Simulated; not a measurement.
**BF2H2N: molecular dynamics**

The plan is to follow the molecule's vibrations and see whether its bonds hold. The start is relaxed first. Runs: 100 steps of 0.25 fs under a Langevin thermostat at 700 K; 100 steps of 1 fs at constant energy, with velocities drawn for 2000 K; 100 steps of 0.25 fs at constant energy, with velocities drawn for 50 K. SMILES of the start: NB(F)F.

All numbers below are computed with an electronic-structure code (RKS r2SCANh/def2-SVP).

**1. The structure to begin with**

Bond lengths: B1–N2 1.550 Å, N2–H3 1.060 Å, N2–H4 1.060 Å, B1–F5 1.320 Å, B1–F6 1.320 Å. Angles: B1–N2–H3 120.0°, B1–N2–H4 120.0°, H3–N2–H4 120.0°, N2–B1–F5 120.0°, N2–B1–F6 120.0°, F5–B1–F6 120.0°.

As a file:

```xyz
6

B     0.0000    0.0000    0.0000
N     0.0000    0.0000    1.5500
H    -0.8770   -0.2713    2.0800
H     0.8770    0.2713    2.0800
F     1.1431    0.0000   -0.6600
F    -1.1431    0.0000   -0.6600
```

**2. Relaxing the start**

input.yaml reads:

```yaml
crystal:
  periodic: [false, false, false]
  atoms:
    - { symbol: B, position_ang: [0.0, 0.0, 0.0] }
    - { symbol: "N", position_ang: [0.0, 0.0, 1.55] }
    - { symbol: H, position_ang: [-0.877, -0.2713, 2.08] }
    - { symbol: H, position_ang: [0.877, 0.2713, 2.08] }
    - { symbol: F, position_ang: [1.1431, 0.0, -0.66] }
    - { symbol: F, position_ang: [-1.1431, 0.0, -0.66] }
basis:
  gaussian: { orbitals: def2-SVP }
hamiltonian:
  xc: r2scanh
relax:
  f_tol: 0.02
  max_steps: 40
```

The run is started by

```sh
dft run input.yaml --threads 2 --pin off --max-ram 3072MiB --backend cpu --events-out ev --progress --plain --runs-dir out
```

Log (excerpt; [...] marks lines left out):

```text
Warning: RAYON_NUM_THREADS=2 ignored (pool sized by the plan → 2); use --threads N
[...]
Functional definition: r2SCANh
[...]
714 factors; integrals over basis functions are off by at most 4.1e-4 eV
[...]
mean field -7626.87225151 eV, -280.2823855634 hartree, gradient 1.5e-5 eV, S^2 0.000000; 0 other end points of the search recorded, 0 dependent functions left out
[...]
reference -7626.87225872 eV, -280.2823858284 hartree; 16, 16 occupied and 50, 50 virtual orbitals, 714 factors
relax step   1: F+E_penalty+E_count = -7626.87225151 eV  Δ(F+E_penalty+E_count) = +0.000e0 eV  max|allowed force component| = 4.418e0 eV/Å  Δτ_max = 0.0000 Å  (24 SCF iters, accepted)
[...]
relax step   5: F+E_penalty+E_count = -7627.46001394 eV  Δ(F+E_penalty+E_count) = -1.131e-3 eV  max|allowed force component| = 5.810e-2 eV/Å  Δτ_max = 0.0057 Å  (25 SCF iters, accepted)
[...]
relax step   6: F+E_penalty+E_count = -7627.46052428 eV  Δ(F+E_penalty+E_count) = -5.103e-4 eV  max|allowed force component| = 9.680e-3 eV/Å  Δτ_max = 0.0067 Å  (22 SCF iters, accepted)
714 factors; integrals over basis functions are off by at most 3.9e-4 eV
mean field -7627.46052428 eV, -280.3040041889 hartree, gradient 1.3e-5 eV, S^2 0.000000; 1 other end points of the search recorded, 0 dependent functions left out
[...]
reference -7627.46053140 eV, -280.3040044504 hartree; 16, 16 occupied and 50, 50 virtual orbitals, 714 factors
Total energy: -7627.46053140 eV, -280.3040044504 hartree
Atom 0 at     0.000000     0.000000     0.083518 Å, force     0.000000     0.000000    -0.008781 eV/Å
Atom 1 at    -0.000000     0.000000     1.477246 Å, force     0.000000     0.000000     0.005719 eV/Å
Atom 2 at    -0.845338    -0.096681     2.018954 Å, force    -0.003431    -0.000404    -0.001853 eV/Å
Atom 3 at     0.845338     0.096681     2.018954 Å, force     0.003431     0.000404    -0.001853 eV/Å
Atom 4 at     1.130493     0.129307    -0.604336 Å, force    -0.009680    -0.001116     0.003384 eV/Å
Atom 5 at    -1.130493    -0.129307    -0.604336 Å, force     0.009680     0.001116     0.003384 eV/Å
Dipole moment:    -0.000000    -0.000000     0.585169 e Å
```

It took 5 s on 2 threads of Intel Xeon 6975P-C (Granite Rapids), shared host; peak memory 0.15 GiB.

Step by step:

```
step  energy from step 1 (eV)  largest force component (eV/Å)
   1                   0.0000                          4.4177
   2                  -0.5072                          2.1146
   3                  -0.5754                          0.6575
   4                  -0.5866                          0.1663
   5                  -0.5878                          0.0581
   6                  -0.5883                          0.0097
```

Step 1 is the start.

After: Bond lengths: B1–N2 1.394 Å, N2–H3 1.009 Å, N2–H4 1.009 Å, B1–F5 1.330 Å, B1–F6 1.330 Å. Angles: B1–N2–H3 122.5°, B1–N2–H4 122.5°, H3–N2–H4 115.0°, N2–B1–F5 121.2°, N2–B1–F6 121.2°, F5–B1–F6 117.7°.

**3. Run 1**

100 steps of 0.25 fs under a Langevin thermostat at 700 K, from the relaxed start.

input.yaml reads:

```yaml
crystal:
  periodic: [false, false, false]
  atoms:
    - { symbol: B, position_ang: [0.0, 0.0, 0.083518] }
    - { symbol: "N", position_ang: [0.0, 0.0, 1.477246] }
    - { symbol: H, position_ang: [-0.845338, -0.096681, 2.018954] }
    - { symbol: H, position_ang: [0.845338, 0.096681, 2.018954] }
    - { symbol: F, position_ang: [1.130493, 0.129307, -0.604336] }
    - { symbol: F, position_ang: [-1.130493, -0.129307, -0.604336] }
basis:
  gaussian: { orbitals: def2-SVP }
hamiltonian:
  xc: r2scanh
md:
  timestep: 0.25
  n_steps: 100
  ensemble: nvt_langevin
  temperature: 700.0
  initial_velocities: maxwell_boltzmann
  seed: 701249
  friction: 0.005
```

The run is started by

```sh
dft run input.yaml --threads 2 --pin off --max-ram 3072MiB --backend cpu --events-out ev --progress --plain --runs-dir out
```

Log (excerpt; [...] marks lines left out):

```text
Warning: RAYON_NUM_THREADS=2 ignored (pool sized by the plan → 2); use --threads N
[...]
[... 1 set-up line as earlier in the session ...]
[...]
711 factors; integrals over basis functions are off by at most 5.6e-4 eV
[...]
mean field -7627.46052397 eV, -280.3040041774 hartree, gradient 1.3e-5 eV, S^2 0.000000; 0 other end points of the search recorded, 0 dependent functions left out
[...]
reference -7627.46053108 eV, -280.3040044389 hartree; 16, 16 occupied and 50, 50 virtual orbitals, 711 factors
md step     0: t =     0.00 fs  T =   583.3 K  F+E_penalty+E_count = -7627.46052397 eV  E_kin = 0.452410 eV  (24 SCF iters)
[...]
md step    12: t =     3.00 fs  T =   497.5 K  F+E_penalty+E_count = -7627.38086161 eV  E_kin = 0.385864 eV  (22 SCF iters)
[...]
md step    24: t =     6.00 fs  T =   437.2 K  F+E_penalty+E_count = -7627.30265213 eV  E_kin = 0.339058 eV  (20 SCF iters)
[...]
md step    36: t =     9.00 fs  T =   534.1 K  F+E_penalty+E_count = -7627.34048136 eV  E_kin = 0.414216 eV  (22 SCF iters)
[...]
md step    48: t =    12.00 fs  T =   534.5 K  F+E_penalty+E_count = -7627.32611589 eV  E_kin = 0.414542 eV  (21 SCF iters)
md step    49: t =    12.25 fs  T =   531.6 K  F+E_penalty+E_count = -7627.32156548 eV  E_kin = 0.412255 eV  (21 SCF iters)
md step    50: t =    12.50 fs  T =   515.6 K  F+E_penalty+E_count = -7627.31669945 eV  E_kin = 0.399848 eV  (21 SCF iters)
```

**4. More of the same log: dynamics from the start**

Output, continued (excerpt; [...] marks lines left out):

```text
md step    51: t =    12.75 fs  T =   523.1 K  F+E_penalty+E_count = -7627.31148195 eV  E_kin = 0.405693 eV  (22 SCF iters)
[...]
md step    63: t =    15.75 fs  T =   433.7 K  F+E_penalty+E_count = -7627.23120880 eV  E_kin = 0.336379 eV  (21 SCF iters)
[...]
md step    75: t =    18.75 fs  T =   543.6 K  F+E_penalty+E_count = -7627.27063515 eV  E_kin = 0.421567 eV  (21 SCF iters)
[...]
md step    87: t =    21.75 fs  T =   701.7 K  F+E_penalty+E_count = -7627.34812577 eV  E_kin = 0.544187 eV  (24 SCF iters)
[...]
md step    99: t =    24.75 fs  T =   790.6 K  F+E_penalty+E_count = -7627.34183992 eV  E_kin = 0.613128 eV  (24 SCF iters)
[...]
md step   100: t =    25.00 fs  T =   776.7 K  F+E_penalty+E_count = -7627.33846528 eV  E_kin = 0.602396 eV  (23 SCF iters)
Total energy: -7627.33847238 eV, -280.2995188641 hartree
Atom 0 at     0.055002     0.008878     0.067294 Å, force    -0.653402    -0.310433     1.969389 eV/Å
Atom 1 at     0.230665    -0.131585     1.480726 Å, force     0.244626     0.446765    -0.905077 eV/Å
Atom 2 at    -0.546955     0.093104     2.121640 Å, force     0.974157    -0.384570    -0.446428 eV/Å
Atom 3 at     1.196468    -0.144422     1.832522 Å, force    -0.937201     0.128486     0.169828 eV/Å
Atom 4 at     1.084343     0.068895    -0.752286 Å, force     0.047172    -0.045335    -0.343312 eV/Å
Atom 5 at    -1.199320     0.035700    -0.383511 Å, force     0.324649     0.165087    -0.444400 eV/Å
Dipole moment:     0.109208     0.060392     0.485825 e Å
```

It took 63 s on 2 threads of Intel Xeon 6975P-C (Granite Rapids), shared host; peak memory 0.14 GiB.

**5. Frames and traces**

The trajectory, every 6 steps (energies from step 0):

```
time (fs)  T (K)  potential energy change (meV/atom)
      0.0    583                                 0.0
      1.5    540                                 5.0
      3.0    498                                13.3
      4.5    501                                19.9
      6.0    437                                26.3
      7.5    438                                24.9
      9.0    534                                20.0
     10.5    541                                19.4
     12.0    535                                22.4
     13.5    468                                28.1
     15.0    437                                36.2
     16.5    473                                37.9
     18.0    505                                33.3
     19.5    591                                29.8
     21.0    656                                22.6
     22.5    732                                16.4
     24.0    810                                17.8
     25.0    777                                20.3
```

time (fs), T (K) and a bar:
```
      0.0        583 #############
      1.0        568 ############
      2.2        498 #######
      3.2        478 ######
      4.2        499 #######
      5.5        459 ####
      6.5        401 
      7.5        438 ###
      8.8        505 ########
      9.8        543 ##########
     10.8        540 ##########
     12.0        535 ##########
     13.0        505 ########
     14.2        425 ##
     15.2        423 ##
     16.2        459 ####
     17.5        494 #######
     18.5        515 ########
     19.5        591 ##############
     20.8        658 ###################
     21.8        702 ######################
     22.8        729 ########################
     24.0        810 ##############################
     25.0        777 ############################
```

**6. Snapshots as a file**

Extended XYZ, with forces in eV/Å:

```xyz
6
time_fs=3.0 T=498 dE=0.0797
B     0.027   -0.025    0.065   -1.966    0.259    1.986
N     0.023   -0.010    1.493   -0.709   -0.181   -1.819
H    -0.830   -0.020    2.040    0.265   -0.046   -0.107
H     0.876    0.102    1.983    0.726    0.104    0.693
F     1.112    0.125   -0.621    1.314   -0.016   -0.802
F    -1.142   -0.106   -0.586    0.370   -0.118    0.049
6
time_fs=6.2 T=411 dE=0.1608
B     0.043   -0.052    0.061   -2.780    0.690    2.404
N     0.049   -0.027    1.499    0.835    0.008   -0.909
H    -0.801    0.060    2.060    0.556   -0.152   -0.348
H     0.946    0.111    1.995   -1.032   -0.141   -0.323
F     1.100    0.124   -0.644    1.702   -0.128   -1.029
F    -1.153   -0.079   -0.568    0.719   -0.277    0.205
6
time_fs=9.5 T=559 dE=0.1159
B     0.039   -0.072    0.077   -1.518    1.229    0.835
N     0.080   -0.041    1.497    0.273   -0.271   -1.391
H    -0.729    0.129    2.063   -0.348   -0.131    0.086
H     0.951    0.099    1.971    0.363    0.028    0.241
F     1.103    0.122   -0.673    0.439   -0.460   -0.115
F    -1.162   -0.054   -0.546    0.791   -0.395    0.344
6
time_fs=12.5 T=516 dE=0.1438
B     0.023   -0.081    0.102    0.273    1.557   -1.323
N     0.111   -0.057    1.488   -0.082   -0.186   -0.057
H    -0.671    0.175    2.073   -0.419   -0.201    0.020
H     0.977    0.076    1.964    0.648    0.005    0.135
F     1.111    0.118   -0.698   -0.936   -0.744    0.896
F    -1.167   -0.033   -0.519    0.516   -0.431    0.329
6
time_fs=15.5 T=420 dE=0.2270
B     0.008   -0.079    0.117    1.540    1.566   -2.618
N     0.140   -0.072    1.478    0.492    0.240    2.150
H    -0.636    0.204    2.083    0.225   -0.443   -0.404
H     1.040    0.034    1.968   -0.667   -0.153   -0.671
F     1.113    0.113   -0.720   -1.642   -0.836    1.396
F    -1.172   -0.016   -0.490    0.053   -0.376    0.148
6
time_fs=18.8 T=544 dE=0.1899
B     0.005   -0.060    0.113    2.221    1.153   -1.817
N     0.175   -0.087    1.482   -0.329   -0.175   -0.184
H    -0.592    0.190    2.059   -0.449   -0.127    0.482
H     1.065   -0.033    1.922    0.688    0.065    0.259
F     1.108    0.102   -0.737   -1.791   -0.698    1.386
F    -1.180   -0.001   -0.455   -0.340   -0.219   -0.126
6
time_fs=22.0 T=722 dE=0.1066
B     0.020   -0.026    0.089    1.775    0.405    0.144
N     0.205   -0.109    1.485    0.199   -0.012   -1.333
H    -0.569    0.148    2.067   -0.140   -0.119    0.556
H     1.135   -0.090    1.874   -0.107    0.111    0.245
F     1.098    0.085   -0.750   -1.293   -0.373    0.823
F    -1.190    0.016   -0.417   -0.433   -0.012   -0.435
6
time_fs=25.0 T=777 dE=0.1221
B     0.055    0.009    0.067   -0.653   -0.310    1.969
N     0.231   -0.132    1.481    0.245    0.447   -0.905
H    -0.547    0.093    2.122    0.974   -0.385   -0.446
H     1.196   -0.144    1.833   -0.937    0.129    0.170
F     1.084    0.069   -0.752    0.047   -0.045   -0.343
F    -1.199    0.036   -0.384    0.325    0.165   -0.444
```

Reading of run 1. Against a set 700 K the second half averages 585 K, going from 516 to 777 K over that half. No bond forms or breaks.

**7. Run 2**

100 steps of 1 fs at constant energy, with velocities drawn for 2000 K, from the relaxed start.

Changes to input.yaml since step 3:

```diff
@@ -14,8 +14,7 @@
 md:
-  timestep: 0.25
+  timestep: 1.0
   n_steps: 100
-  ensemble: nvt_langevin
-  temperature: 700.0
+  ensemble: nve
+  temperature: 2000.0
   initial_velocities: maxwell_boltzmann
-  seed: 701249
-  friction: 0.005
+  seed: 860418
```

The run is started by

```sh
dft run input.yaml --threads 2 --pin off --max-ram 3072MiB --backend cpu --events-out ev --progress --plain --runs-dir out
```

Log (excerpt; [...] marks lines left out):

```text
Warning: RAYON_NUM_THREADS=2 ignored (pool sized by the plan → 2); use --threads N
[...]
[... 1 set-up line as earlier in the session ...]
[...]
711 factors; integrals over basis functions are off by at most 5.6e-4 eV
[...]
mean field -7627.46052397 eV, -280.3040041774 hartree, gradient 1.3e-5 eV, S^2 0.000000; 0 other end points of the search recorded, 0 dependent functions left out
[...]
reference -7627.46053108 eV, -280.3040044389 hartree; 16, 16 occupied and 50, 50 virtual orbitals, 711 factors
md step     0: t =     0.00 fs  T =  2000.0 K  F+E_penalty+E_count = -7627.46052397 eV  E_kin = 1.034080 eV  conserved = -7626.42644398 eV  (24 SCF iters)
[...]
md step    12: t =    12.00 fs  T =   584.7 K  F+E_penalty+E_count = -7626.72611804 eV  E_kin = 0.302288 eV  conserved = -7626.42382965 eV  (23 SCF iters)
[...]
md step    24: t =    24.00 fs  T =   890.5 K  F+E_penalty+E_count = -7626.88472366 eV  E_kin = 0.460407 eV  conserved = -7626.42431688 eV  (24 SCF iters)
[...]
md step    36: t =    36.00 fs  T =  1860.1 K  F+E_penalty+E_count = -7627.38809421 eV  E_kin = 0.961766 eV  conserved = -7626.42632818 eV  (23 SCF iters)
[...]
md step    48: t =    48.00 fs  T =   362.7 K  F+E_penalty+E_count = -7626.61035090 eV  E_kin = 0.187510 eV  conserved = -7626.42284083 eV  (23 SCF iters)
md step    49: t =    49.00 fs  T =   335.0 K  F+E_penalty+E_count = -7626.59708000 eV  E_kin = 0.173188 eV  conserved = -7626.42389232 eV  (24 SCF iters)
md step    50: t =    50.00 fs  T =   313.9 K  F+E_penalty+E_count = -7626.58564187 eV  E_kin = 0.162319 eV  conserved = -7626.42332285 eV  (24 SCF iters)
```

**8. The output, continued: dynamics from the start**

The log, continued (excerpt; [...] marks lines left out):

```text
md step    51: t =    51.00 fs  T =   311.0 K  F+E_penalty+E_count = -7626.58329418 eV  E_kin = 0.160812 eV  conserved = -7626.42248171 eV  (24 SCF iters)
[...]
md step    63: t =    63.00 fs  T =  1323.7 K  F+E_penalty+E_count = -7627.11106840 eV  E_kin = 0.684408 eV  conserved = -7626.42666035 eV  (23 SCF iters)
[...]
md step    75: t =    75.00 fs  T =  1276.1 K  F+E_penalty+E_count = -7627.08497901 eV  E_kin = 0.659781 eV  conserved = -7626.42519776 eV  (23 SCF iters)
[...]
md step    87: t =    87.00 fs  T =   676.6 K  F+E_penalty+E_count = -7626.77228193 eV  E_kin = 0.349837 eV  conserved = -7626.42244501 eV  (23 SCF iters)
[...]
md step    99: t =    99.00 fs  T =  1407.4 K  F+E_penalty+E_count = -7627.15305801 eV  E_kin = 0.727671 eV  conserved = -7626.42538694 eV  (23 SCF iters)
[...]
md step   100: t =   100.00 fs  T =  1343.8 K  F+E_penalty+E_count = -7627.11813935 eV  E_kin = 0.694774 eV  conserved = -7626.42336552 eV  (24 SCF iters)
Total energy: -7627.11814641 eV, -280.2914220341 hartree
Atom 0 at     0.090694     0.010873     0.038690 Å, force    -2.887561    -0.283769     2.354154 eV/Å
Atom 1 at    -0.122360     0.033790     1.448571 Å, force     2.380883    -0.125325     0.360388 eV/Å
Atom 2 at    -1.016851    -0.264606     1.753547 Å, force    -1.050824    -0.112324     0.095797 eV/Å
Atom 3 at     0.543652    -0.086886     2.225034 Å, force    -0.153906     0.309964    -0.970857 eV/Å
Atom 4 at     1.191859     0.109599    -0.626485 Å, force     0.880150     0.130048    -0.629871 eV/Å
Atom 5 at    -1.128144    -0.122049    -0.532391 Å, force     0.831256     0.081406    -1.209611 eV/Å
Dipole moment:     0.059457    -0.112141     0.467608 e Å
```

Run time: 59 s. Hardware: 2 threads of Intel Xeon 6975P-C (Granite Rapids), shared host; peak memory 0.14 GiB.

**9. What the atoms did**

One step in 4; energies are changes from step 0:

```
time (fs)  T (K)  potential energy change (meV/atom)  total energy change (meV/atom)
      0.0   2000                                 0.0                            0.00
      4.0   1596                                35.1                            0.26
      8.0   1000                                86.8                            0.57
     12.0    585                               122.4                            0.44
     16.0    205                               155.4                            0.73
     20.0    396                               138.9                            0.68
     24.0    890                                96.0                            0.35
     28.0   1176                                71.4                            0.46
     32.0   1628                                32.3                            0.21
     36.0   1860                                12.1                            0.02
     40.0   1530                                40.6                            0.12
     44.0    906                                94.6                            0.32
     48.0    363                               141.7                            0.60
     52.0    347                               143.0                            0.62
     56.0    597                               121.6                            0.74
     60.0   1072                                80.4                            0.47
     64.0   1297                                60.9                            0.31
     68.0   1301                                60.8                            0.59
     72.0   1606                                33.7                           -0.20
     76.0   1117                                76.4                            0.35
     80.0    788                               104.7                            0.25
     84.0    712                               111.3                            0.27
     88.0    714                               111.4                            0.58
     92.0    986                                88.0                            0.61
     96.0   1346                                56.8                            0.44
    100.0   1344                                57.1                            0.51
```

time (fs), T (K) and a bar:
```
      0.0       2000 ##############################
      4.0       1596 #######################
      9.0        898 ############
     13.0        482 #####
     17.0        192 
     22.0        699 ########
     26.0       1053 ##############
     30.0       1364 ###################
     35.0       1864 ############################
     39.0       1628 ########################
     43.0       1059 ##############
     48.0        363 ###
     52.0        347 ###
     57.0        715 #########
     61.0       1187 #################
     65.0       1258 ##################
     70.0       1496 ######################
     74.0       1410 ####################
     78.0        844 ###########
     83.0        705 #########
     87.0        677 ########
     91.0        895 ############
     96.0       1346 ###################
    100.0       1344 ###################
```

(Continued in part 2 of 2.)
